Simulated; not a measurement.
# AlRh2: what a guessed cell relaxes into, part 2 of 2

Aim: relax a trial structure of AlRh2 and see where it ends.

DFT PBE, scalar-relativistic, plane waves, PAW. Earlier steps stand in the parts before.

### Step 5. Final relaxation

The end of the coarse run is made exact in the group found at a tolerance of 0.06 Å and reduced to its primitive cell.

Contents of input.yaml:

```yaml
crystal:
  lattice:
    - [0.0, 2.87042907, 2.87042907]
    - [2.87042907, 0.0, 2.87042907]
    - [2.87042907, 2.87042907, 0.0]
  atoms:
    - { symbol: Al, position: [0.5, 0.5, 0.5] }
    - { symbol: Rh, position: [0.75, 0.75, 0.75] }
    - { symbol: Rh, position: [0.25, 0.25, 0.25] }
basis:
  ecutwfc: 420
kpoints:
  mp_grid: { grid: [14, 14, 14] }
hamiltonian:
  xc: pbe
scf:
  occupations: { method: gaussian, width: 0.1 }
output:
  forces: true
  stress: true
  eigenvalues: true
relax:
  adjacent_minimum: "off"
  f_tol: 0.01
  max_steps: 80
  cell: { stress_tol: 0.05 }
```

Run with:

```sh
> dft run input.yaml --threads 1 --pin off --max-ram 2560MiB --backend cpu --events-out ev --progress --plain --runs-dir out
```

Standard output:

```text
Warning: RAYON_NUM_THREADS=1 ignored (pool sized by the plan → 1); use --threads N
Engine: dft, aarch64-unknown-linux-gnu
Pseudopotentials: kind: paw
Pseudopotential: Al, paw, valence charge 3, recommended cutoff 420 eV (normal), Al.paw
Pseudopotential: Rh, paw, valence charge 17, recommended cutoff 420 eV (normal), Rh.paw
Functional definition: PBE
  parameter kappa = 0.804
  parameter beta = 0.06672455060314922
  exchange = pbe_x(kappa = kappa, mu = beta*pi^2/3)
  correlation = pbe_c(beta = beta)
Crystal: 3 atoms, lattice volume = 47.301 Å³
Basis set: ecut = 420 eV, 941 PW (Γ), exchange–correlation on 60×60×60 points (8 copies of the dense FFT grid, shifted against one another)
Bands: 23, of which v1, the nominal top of the filled ones, is band 19 counted from 1 (18 counted from 0)
Symmetry: 48 space group operations
Space group: Fm-3m (ITA 225), of the structure as read, at distance tolerance 3.6e-5 Å
k-points: 104 of 2744
Non-local potential: Al, projectors of the file, l = 0: 2, l = 1: 2, l = 2: 1
Non-local potential: Rh, projectors of the file, l = 0: 3, l = 1: 2, l = 2: 2, l = 3: 1
PAW form: soft (Blöchl's): semilocal exchange-correlation on the pseudo side does not see the compensation charge
PAW one-centre angular grid: Al, 110 points (default); XC on 64 Gauss nodes
PAW one-centre angular grid: Rh, 590 points (default); XC on 64 Gauss nodes
Initial density: superposition of atomic densities (neutral atoms: chi_scale 0, normalization atom), corrected by the library's trained network
Initial wavefunctions: pseudopotential atomic-orbital guess
Functional: x = pbe(κ = 0.804, μ = 0.2195149727645171), c = pbe(β = 0.06672455060314922)
SCF iter   1: F=—  HF=-13344.212949 eV  |F-HF|=—  |Δ(HF+E_count)|=         —  Δρ=6.27e-3  dr2=1.26e-2  ethr=1.77e-3  ⟨swp⟩=5.3  Hψ=10016  notcnv=0
preconditioner: auto → Kerker (q_TF=auto, 2.619 Å⁻¹)  [metal: Δε(μ)=0.002 eV  Ē_g=6.565 eV  σ=0.100 eV  W_gap=0.01  n_scr=14 (ndim 8)  ℏωp=24.7 eV  f_vac=0.003  D(μ)=3.41/eV (n_scr^D=26)]
SCF iter   2: F=—  HF=-13344.212208 eV  |F-HF|=—  |Δ(HF+E_count)|=   7.42e-4  Δρ=3.36e-3  dr2=4.00e-3  ethr=3.40e-5  ⟨swp⟩=1.8  Hψ=3553  notcnv=0
SCF iter   3: F=—  HF=-13344.211581 eV  |F-HF|=—  |Δ(HF+E_count)|=   6.27e-4  Δρ=4.77e-4  dr2=1.33e-4  ethr=1.08e-5  ⟨swp⟩=2.2  Hψ=3204  notcnv=0
SCF iter   4: F=—  HF=-13344.211564 eV  |F-HF|=—  |Δ(HF+E_count)|=   1.75e-5  Δρ=1.55e-4  dr2=1.64e-5  ethr=3.60e-7  ⟨swp⟩=2.2  Hψ=3298  notcnv=0
SCF iter   5: F=—  HF=-13344.211558 eV  |F-HF|=—  |Δ(HF+E_count)|=   5.58e-6  Δρ=4.68e-5  dr2=1.14e-6  ethr=4.44e-8  ⟨swp⟩=2.0  Hψ=3341  notcnv=0
SCF iter   6: F=—  HF=-13344.211558 eV  |F-HF|=—  |Δ(HF+E_count)|=   8.18e-8  Δρ=1.40e-5  dr2=1.80e-7  ethr=3.08e-9  ⟨swp⟩=2.5  Hψ=3274  notcnv=0
SCF iter   7: F=-13344.211558 eV  HF=-13344.211558 eV  |F-HF|=2.78e-9  |Δ(HF+E_count)|=   1.05e-8  Δρ=4.03e-6  dr2=1.20e-8  ethr=2.70e-10  ⟨swp⟩=5.1  Hψ=8134  notcnv=0
the search or the solves at the SCF's close seem to have found levels that the self-consistency loop had missed (the run counts 1). By its estimate they hold under 1e-12 electrons; where the run keeps them, the occupations were computed again with them
SCF 1 converged in 7 iterations: F = -13344.211558 eV  dr2 = 1.20e-8
relax step   1: F+E_penalty+E_count = -13344.21155806 eV  Δ(F+E_penalty+E_count) = +0.000e0 eV  max|allowed force component| = 1.850e-17 eV/Å  Δτ_max = 0.0000 Å  P = -0.330 GPa  Ω = 47.301 Å³  (7 SCF iters, dr2 threshold 1.00e-7 eV, accepted)
Crystal: 3 atoms, lattice volume = 47.195 Å³
Initial density: handed on by an earlier stage of this run
Initial wavefunctions: those handed on with the density
iter 1 solved again at ethr=1.11e-7 eV; its pass at ethr=3.10e-3 eV (dr2=4.09e-5 eV) is discarded
SCF iter   1: F=—  HF=-13344.211732 eV  |F-HF|=—  |Δ(HF+E_count)|=         —  Δρ=2.77e-4  dr2=4.65e-5  ethr=1.11e-7  ⟨swp⟩=2.0  Hψ=11626  notcnv=0
preconditioner: auto → Kerker (q_TF=auto, 2.620 Å⁻¹)  [metal: Δε(μ)=0.004 eV  Ē_g=6.584 eV  σ=0.100 eV  W_gap=0.02  n_scr=14 (ndim 8)  ℏωp=24.8 eV  f_vac=0.000  D(μ)=3.43/eV (n_scr^D=26)]
SCF iter   2: F=—  HF=-13344.211714 eV  |F-HF|=—  |Δ(HF+E_count)|=   1.78e-5  Δρ=1.39e-4  dr2=1.23e-5  ethr=1.11e-7  ⟨swp⟩=1.0  Hψ=2397  notcnv=0
SCF iter   3: F=—  HF=-13344.211712 eV  |F-HF|=—  |Δ(HF+E_count)|=   2.50e-6  Δρ=2.77e-5  dr2=4.31e-7  ethr=3.33e-8  ⟨swp⟩=2.0  Hψ=3185  notcnv=0
iter 4 did not close the SCF: its close was put off for the readings that it lacked (scf_convergence_deferred on its scf_iter line)
SCF iter   4: F=-13344.211712 eV  HF=-13344.211712 eV  |F-HF|=3.76e-8  |Δ(HF+E_count)|=   1.01e-7  Δρ=8.79e-6  dr2=5.97e-8  ethr=1.16e-9  ⟨swp⟩=2.1  Hψ=3505  notcnv=0
iter 5 did not close the SCF: its close was put off for the readings that it lacked (scf_convergence_deferred on its scf_iter line)
SCF iter   5: F=-13344.211712 eV  HF=-13344.211712 eV  |F-HF|=6.36e-9  |Δ(HF+E_count)|=   1.26e-8  Δρ=4.08e-6  dr2=9.49e-9  ethr=1.61e-10  ⟨swp⟩=2.0  Hψ=3434  notcnv=0
SCF iter   6: F=-13344.211712 eV  HF=-13344.211712 eV  |F-HF|=1.66e-10  |Δ(HF+E_count)|=   1.52e-9  Δρ=8.72e-7  dr2=5.50e-10  ethr=2.57e-11  ⟨swp⟩=1.4  Hψ=6840  notcnv=0
SCF 2 converged in 6 iterations: F = -13344.211712 eV  dr2 = 5.50e-10
relax step   2: F+E_penalty+E_count = -13344.21171153 eV  Δ(F+E_penalty+E_count) = -1.535e-4 eV  max|allowed force component| = 2.159e-17 eV/Å  Δτ_max = 0.0000 Å  P = +0.022 GPa  Ω = 47.195 Å³  energy of the carried Pulay correction = +5.124e-5 eV  (6 SCF iters, dr2 threshold 2.73e-7 eV, accepted)
Initial wavefunctions: pseudopotential atomic-orbital guess (no wavefunctions were taken with the density)
iter 1 solved again at ethr=1.39e-7 eV; its pass at ethr=3.10e-3 eV (dr2=5.15e-5 eV) is discarded
SCF iter   1: F=—  HF=-13344.211660 eV  |F-HF|=—  |Δ(HF+E_count)|=         —  Δρ=6.75e-6  dr2=6.14e-9  ethr=1.39e-7  ⟨swp⟩=3.5  Hψ=16079  notcnv=0
eigensolver tolerance schedule: the retry pair's looser diagonalisation over-reported the residual by 8388.86 of it (diagonalisation noise at 0.60 of the residual, at the tolerance the schedule requests for it); recorded, not acted on — ethr = c·dr2/N_el stays at c = 1.0e-1
preconditioner: auto → Kerker (q_TF=auto, 2.620 Å⁻¹)  [metal: Δε(μ)=0.004 eV  Ē_g=6.585 eV  σ=0.100 eV  W_gap=0.02  n_scr=14 (ndim 8)  ℏωp=24.8 eV  f_vac=0.000  D(μ)=3.43/eV (n_scr^D=26)]
SCF iter   2: F=—  HF=-13344.211650 eV  |F-HF|=—  |Δ(HF+E_count)|=   9.57e-6  Δρ=3.48e-6  dr2=1.03e-9  ethr=1.66e-11  ⟨swp⟩=3.2  Hψ=5565  notcnv=0
SCF iter   3: F=—  HF=-13344.211650 eV  |F-HF|=—  |Δ(HF+E_count)|=  7.88e-10  Δρ=1.34e-6  dr2=2.31e-10  ethr=2.79e-12  ⟨swp⟩=2.0  Hψ=4303  notcnv=0
SCF iter   4: F=—  HF=-13344.211650 eV  |F-HF|=—  |Δ(HF+E_count)|=  1.76e-10  Δρ=2.89e-7  dr2=3.95e-11  ethr=1.00e-12  ⟨swp⟩=1.0  Hψ=2392  notcnv=0
iter 5 did not close the SCF: its close was put off for the readings that it lacked (scf_convergence_deferred on its scf_iter line)
SCF iter   5: F=-13344.211650 eV  HF=-13344.211650 eV  |F-HF|=5.46e-12  |Δ(HF+E_count)|=  3.64e-12  Δρ=6.57e-8  dr2=4.48e-12  ethr=1.00e-12  ⟨swp⟩=1.0  Hψ=2392  notcnv=0
iter 6 did not close the SCF: its close was put off for the readings that it lacked (scf_convergence_deferred on its scf_iter line)
SCF iter   6: F=-13344.211650 eV  HF=-13344.211650 eV  |F-HF|=1.82e-12  |Δ(HF+E_count)|=  3.64e-12  Δρ=1.26e-8  dr2=6.01e-14  ethr=1.00e-12  ⟨swp⟩=1.0  Hψ=2392  notcnv=0
iter 7 did not close the SCF: its close was put off for the readings that it lacked (scf_convergence_deferred on its scf_iter line)
SCF iter   7: F=-13344.211650 eV  HF=-13344.211650 eV  |F-HF|=0.00e0  |Δ(HF+E_count)|=  3.64e-12  Δρ=2.51e-9  dr2=2.17e-15  ethr=1.00e-12  ⟨swp⟩=1.0  Hψ=2392  notcnv=0
iter 8 did not close the SCF: its close was put off for the readings that it lacked (scf_convergence_deferred on its scf_iter line)
SCF iter   8: F=-13344.211650 eV  HF=-13344.211650 eV  |F-HF|=3.64e-12  |Δ(HF+E_count)|=  3.64e-12  Δρ=6.32e-10  dr2=6.84e-17  ethr=1.00e-12  ⟨swp⟩=1.0  Hψ=2392  notcnv=0
SCF iter   9: F=-13344.211650 eV  HF=-13344.211650 eV  |F-HF|=3.64e-12  |Δ(HF+E_count)|=  3.64e-12  Δρ=1.75e-10  dr2=1.37e-17  ethr=1.00e-12  ⟨swp⟩=2.0  Hψ=6152  notcnv=0
SCF 3 converged in 9 iterations: F = -13344.211650 eV  dr2 = 1.37e-17
relax step   3: F+E_penalty+E_count = -13344.21165035 eV  Δ(F+E_penalty+E_count) = +6.119e-5 eV  max|allowed force component| = 2.776e-17 eV/Å  Δτ_max = 0.0000 Å  P = +0.022 GPa  Ω = 47.195 Å³  stress off target by 2.23e-2 GPa  SCF on the basis re-selected at this cell (its energy is not comparable with the rows above)  (9 SCF iters)
basis re-selected at this cell: Δ(F+E_penalty+E_count) = +6.119e-5 eV, ΔP = +0.001 GPa vs the last step (what re-selecting the basis moved, of the pressure what is left beyond the Pulay correction that the steps carried, after the strain that the cell walked since its last selection, with what the two solves' SCF thresholds leave and, on support functions, any second-order correction that the steps lacked; it is no measure of the basis error at this ecutwfc). This SCF's stress stands 2.23e-2 GPa from its target on what of the cell is left free (relax.cell.stress_tol is 5.00e-2 GPa) and its largest allowed force component is 2.78e-17 eV/Å (relax.f_tol is 1.00e-2 eV/Å): within both
SCF converged after 9 iterations
Free energy (F): -13344.211650 eV
Harris-Foulkes:  -13344.211650 eV  (|F-HF|=3.64e-12)
Internal energy: -13344.194481 eV  (E = F + TS)
E sigma→0 (E₀):  -13344.203066 eV
Entropy (-TS):   -0.017169 eV (-5.723 meV/atom)
Fermi energy:    14.308034 eV
--- Per-component energies (eV) ---
  E_band       = -376.637300
  E_kinetic    = 1174.709611
  E_local      = -4344.139465  (includes V_loc(G=0)·N_el)
  E_nonlocal   = 724.119742
  E_hartree    = 1602.551956
  E_xc         = -483.761279
  E_vxc        = -586.179420  (∫ρ·V_xc dr)
  E_paw        = -7644.027233  (= ΣΔE_a)
  E_vpaw       = -550.253421  (= ΣTr[D̂ρ^β])
  E_aug_tail   = 0.001740  (compensation charges beyond the density's cutoff)
  E_ewald      = -4373.649554
  E_smearing   = -0.017169  (= −TS)
  E_closure    = 0.000000  (closes the sum)
  Σ components = -13344.211650   (vs F -13344.211650, Δ=0.00e0)
--- Forces (eV/Å), atoms counted from 1 ---
  atom   1  Al    -0.00000000     0.00000000    -0.00000000
  atom   2  Rh     0.00000000     0.00000000     0.00000000
  atom   3  Rh    -0.00000000    -0.00000000     0.00000000
  max |Σ_I F_I| component: 1.85e-17 eV/Å
--- Stress (GPa, compression-positive) ---
        0.022283       0.000000       0.000000
        0.000000       0.022283       0.000000
        0.000000       0.000000       0.022283
  P = ⅓ Tr σ = 0.0223 GPa (0.223 kbar)
--- Band table (eV; the first three rows and the last of 104) ---
  k-point 0: bands = ["-63.3232", "-63.2737", "-31.3056", "-31.3056", "-31.3056", "-31.1398", "-31.1398", "-31.1398", "6.4984", "10.4581", "10.4581", "10.4581", "10.7435", "10.7435", "14.2949", "14.2949", "14.2949", "15.5277", "15.5277", "20.9087", "20.9087", "20.9087", "21.7745"]
  k-point 1: bands = ["-63.3225", "-63.2743", "-31.3038", "-31.3036", "-31.3036", "-31.1423", "-31.1420", "-31.1420", "6.5720", "10.4569", "10.4924", "10.4924", "10.7868", "10.7868", "14.2471", "14.2559", "14.2559", "15.4097", "15.4097", "20.3084", "20.9712", "20.9712", "21.8465"]
  k-point 2: bands = ["-63.3207", "-63.2761", "-31.2984", "-31.2977", "-31.2977", "-31.1494", "-31.1483", "-31.1483", "6.7881", "10.4577", "10.5931", "10.5931", "10.9160", "10.9160", "14.1112", "14.1380", "14.1380", "15.0924", "15.0924", "19.0506", "21.1113", "21.1113", "22.0979"]
  k-point 103: bands = ["-63.3000", "-63.2964", "-31.3424", "-31.3363", "-31.2482", "-31.2027", "-31.1158", "-31.1116", "9.0207", "10.5946", "10.9506", "11.3862", "11.9441", "12.4411", "13.0999", "13.2210", "13.5629", "14.0059", "14.1240", "15.0573", "16.8627", "16.9224", "23.7801"]
--- Relaxed structure (2 steps of the walk, 2 accepted, 1 SCFs on fresh bases) ---
  F+E_penalty+E_count = -13344.21165035 eV   max|allowed force component| = 2.776e-17 eV/Å   (the final SCF, on the basis selected at the relaxed cell)
  cell:  # Å, volume = 47.1952 Å³
    - [-8.916901057567284e-35, 2.868286424648736, 2.868286424648736]
    - [2.868286424648736, -5.095372032895589e-35, 2.868286424648736]
    - [2.868286424648736, 2.868286424648736, 1.019074406579118e-34]
  atoms:
    - { symbol: Al, position: [0.49999999999999994, 0.49999999999999994, 0.49999999999999994] }
    - { symbol: Rh, position: [0.7499999999999999, 0.7499999999999999, 0.7499999999999999] }
    - { symbol: Rh, position: [0.24999999999999997, 0.24999999999999997, 0.24999999999999997] }
```

Wall time 19 s (1 thread of Arm Neoverse V1, shared host); peak memory 0.39 GiB.

Step by step:

| step | energy from step 1 (eV/cell) | largest force component (eV/Å) | pressure (GPa) | volume (Å³) |
| --- | --- | --- | --- | --- |
| 1 | 0.0000 | 0.0000 | -0.33 | 47.30 |
| 2 | -0.0002 | 0.0000 | 0.02 | 47.20 |
| 3 | -0.0001 | 0.0000 | 0.02 | 47.20 |

Step 1 is the start. Step 3 repeats the geometry before it on a plane-wave basis chosen anew for that cell, so its energy need not be comparable with the rows above.

Lengths and angles in the start's conventional setting:

|  | before | after | change |
| --- | --- | --- | --- |
| a (Å) | 5.741 | 5.737 | -0.1 % |
| b (Å) | 5.741 | 5.737 | -0.1 % |
| c (Å) | 5.741 | 5.737 | -0.1 % |
| volume (Å³/atom) | 15.77 | 15.73 | -0.2 % |
| shortest distance (Å) | 2.486 | 2.484 | -0.1 % |
| space group (0.01 Å) | Fm-3m | Fm-3m | same |

The run keeps the 48 symmetry operations of the start, so it could not have lowered the symmetry.

### Step 6. Changed: ecutwfc 800 eV

Contents of input.yaml:

```yaml
crystal:
  lattice:
    - [0.0, 2.8682864246, 2.8682864246]
    - [2.8682864246, 0.0, 2.8682864246]
    - [2.8682864246, 2.8682864246, 0.0]
  atoms:
    - { symbol: Al, position: [0.5, 0.5, 0.5] }
    - { symbol: Rh, position: [0.75, 0.75, 0.75] }
    - { symbol: Rh, position: [0.25, 0.25, 0.25] }
basis:
  ecutwfc: "800 eV"
kpoints:
  mp_grid: { grid: [14, 14, 14] }
hamiltonian:
  xc: pbe
scf:
  occupations: { method: gaussian, width: 0.1 }
output:
  forces: true
  eigenvalues: true
  stress: true
```

Run with:

```sh
> dft run input.yaml --threads 1 --pin off --max-ram 2560MiB --backend cpu --events-out ev --progress --plain --runs-dir out
```

Standard output:

```text
Warning: RAYON_NUM_THREADS=1 ignored (pool sized by the plan → 1); use --threads N
[... 9 set-up lines as earlier in the session ...]
Crystal: 3 atoms, lattice volume = 47.195 Å³
Basis set: ecut = 800 eV, 2421 PW (Γ), exchange–correlation on 80×80×80 points (8 copies of the dense FFT grid, shifted against one another)
Bands: 23, of which v1, the nominal top of the filled ones, is band 19 counted from 1 (18 counted from 0)
[... 2 set-up lines as earlier in the session ...]
k-points: 104 of 2744
[... 8 set-up lines as earlier in the session ...]
SCF iter   1: F=—  HF=-13344.218808 eV  |F-HF|=—  |Δ(HF+E_count)|=         —  Δρ=6.12e-3  dr2=1.26e-2  ethr=1.77e-3  ⟨swp⟩=5.3  Hψ=10062  notcnv=0
preconditioner: auto → Kerker (q_TF=auto, 2.620 Å⁻¹)  [metal: Δε(μ)=0.011 eV  Ē_g=6.587 eV  σ=0.100 eV  W_gap=0.06  n_scr=14 (ndim 8)  ℏωp=24.8 eV  f_vac=0.003  D(μ)=3.40/eV (n_scr^D=26)]
SCF iter   2: F=—  HF=-13344.218231 eV  |F-HF|=—  |Δ(HF+E_count)|=   5.77e-4  Δρ=3.25e-3  dr2=3.95e-3  ethr=3.41e-5  ⟨swp⟩=2.0  Hψ=3689  notcnv=0
SCF iter   3: F=—  HF=-13344.217614 eV  |F-HF|=—  |Δ(HF+E_count)|=   6.17e-4  Δρ=4.93e-4  dr2=1.44e-4  ethr=1.07e-5  ⟨swp⟩=2.3  Hψ=3247  notcnv=0
SCF iter   4: F=—  HF=-13344.217594 eV  |F-HF|=—  |Δ(HF+E_count)|=   1.99e-5  Δρ=1.58e-4  dr2=1.65e-5  ethr=3.89e-7  ⟨swp⟩=2.2  Hψ=3284  notcnv=0
SCF iter   5: F=—  HF=-13344.217600 eV  |F-HF|=—  |Δ(HF+E_count)|=   5.38e-6  Δρ=4.65e-5  dr2=1.11e-6  ethr=4.45e-8  ⟨swp⟩=2.0  Hψ=3317  notcnv=0
SCF iter   6: F=—  HF=-13344.217600 eV  |F-HF|=—  |Δ(HF+E_count)|=   9.26e-8  Δρ=1.43e-5  dr2=1.82e-7  ethr=3.00e-9  ⟨swp⟩=2.5  Hψ=3249  notcnv=0
SCF iter   7: F=-13344.217600 eV  HF=-13344.217600 eV  |F-HF|=3.10e-9  |Δ(HF+E_count)|=   1.10e-8  Δρ=4.15e-6  dr2=1.30e-8  ethr=2.70e-10  ⟨swp⟩=5.1  Hψ=8164  notcnv=0
SCF 1 converged in 7 iterations: F = -13344.217600 eV  dr2 = 1.30e-8
SCF converged after 7 iterations
Free energy (F): -13344.217600 eV
Harris-Foulkes:  -13344.217600 eV  (|F-HF|=3.10e-9)
Internal energy: -13344.200437 eV  (E = F + TS)
E sigma→0 (E₀):  -13344.209018 eV
Entropy (-TS):   -0.017163 eV (-5.721 meV/atom)
Fermi energy:    14.307275 eV
--- Per-component energies (eV) ---
  E_band       = -376.690839
  E_kinetic    = 1174.827969
  E_local      = -4344.110154  (includes V_loc(G=0)·N_el)
  E_nonlocal   = 724.002607
  E_hartree    = 1602.509996
  E_xc         = -483.784828
  E_vxc        = -586.211311  (∫ρ·V_xc dr)
  E_paw        = -7643.996497  (= ΣΔE_a)
  E_vpaw       = -550.220211  (= ΣTr[D̂ρ^β])
  E_aug_tail   = 0.000025  (compensation charges beyond the density's cutoff)
  E_ewald      = -4373.649554
  E_smearing   = -0.017163  (= −TS)
  E_closure    = 0.000000  (closes the sum)
  Σ components = -13344.217600   (vs F -13344.217600, Δ=0.00e0)
--- Forces (eV/Å), atoms counted from 1 ---
  atom   1  Al    -0.00000000     0.00000000     0.00000000
  atom   2  Rh     0.00000000     0.00000000     0.00000000
  atom   3  Rh     0.00000000     0.00000000     0.00000000
  max |Σ_I F_I| component: 2.08e-17 eV/Å
--- Stress (GPa, compression-positive) ---
        0.008609      -0.000000       0.000000
       -0.000000       0.008609       0.000000
        0.000000       0.000000       0.008609
  P = ⅓ Tr σ = 0.0086 GPa (0.086 kbar)
--- Band table (eV; the first three rows and the last of 104) ---
  k-point 0: bands = ["-63.3277", "-63.2782", "-31.3076", "-31.3076", "-31.3076", "-31.1418", "-31.1418", "-31.1418", "6.4980", "10.4574", "10.4574", "10.4574", "10.7435", "10.7435", "14.2938", "14.2938", "14.2938", "15.5279", "15.5279", "20.9075", "20.9075", "20.9075", "21.7744"]
  k-point 1: bands = ["-63.3271", "-63.2788", "-31.3058", "-31.3056", "-31.3056", "-31.1443", "-31.1440", "-31.1440", "6.5716", "10.4562", "10.4917", "10.4917", "10.7869", "10.7869", "14.2461", "14.2548", "14.2548", "15.4098", "15.4098", "20.3070", "20.9697", "20.9697", "21.8463"]
  k-point 2: bands = ["-63.3252", "-63.2806", "-31.3004", "-31.2997", "-31.2997", "-31.1514", "-31.1503", "-31.1503", "6.7876", "10.4570", "10.5924", "10.5924", "10.9159", "10.9159", "14.1101", "14.1370", "14.1370", "15.0925", "15.0925", "19.0493", "21.1099", "21.1099", "22.0976"]
  k-point 103: bands = ["-63.3045", "-63.3009", "-31.3443", "-31.3383", "-31.2502", "-31.2047", "-31.1178", "-31.1136", "9.0202", "10.5943", "10.9504", "11.3855", "11.9441", "12.4406", "13.0990", "13.2204", "13.5619", "14.0049", "14.1232", "15.0564", "16.8625", "16.9223", "23.7792"]
```

It took 13 s on 1 thread of Arm Neoverse V1, shared host; peak memory 0.5 GiB.

```
    run     ending  energy change  pressure (GPa)  gap (eV)  force (eV/Å)  cycles  time
 step 5  converged              0             0.0      0.00          0.00       -  19 s
variant  converged  -2.0 meV/atom             0.0      0.00          0.00       7  13 s
```

Changing the cutoff moves the energy by -2.0 meV/atom. More plane waves (800 against 420 eV) lower the energy, so the reference carries about that much basis error.

### Step 7. Outcome

The summary covers parts 1 to 2.

```
                              quantity                                                                      value
symmetry at the end (tolerance 0.05 Å)                                                space group Fm-3m (No. 225)
                     conventional cell  a = 5.737 Å, b = 5.737 Å, c = 5.737 Å, α = 90.00°, β = 90.00°, γ = 90.00°
                                volume                                                              15.73 Å³/atom
              energy over the elements                                                              -0.31 eV/atom
                       gap on the mesh                                                               none (metal)
```

In words: The space group Fm-3m (No. 225) is kept, at nearly the size of the first guess. It lies below the elements, which doesn't yet make it stable: competing phases were not computed in this session. No finished test with a distortion of lower symmetry is shown, so the end may be a saddle point. Other magnetic orders were not searched.
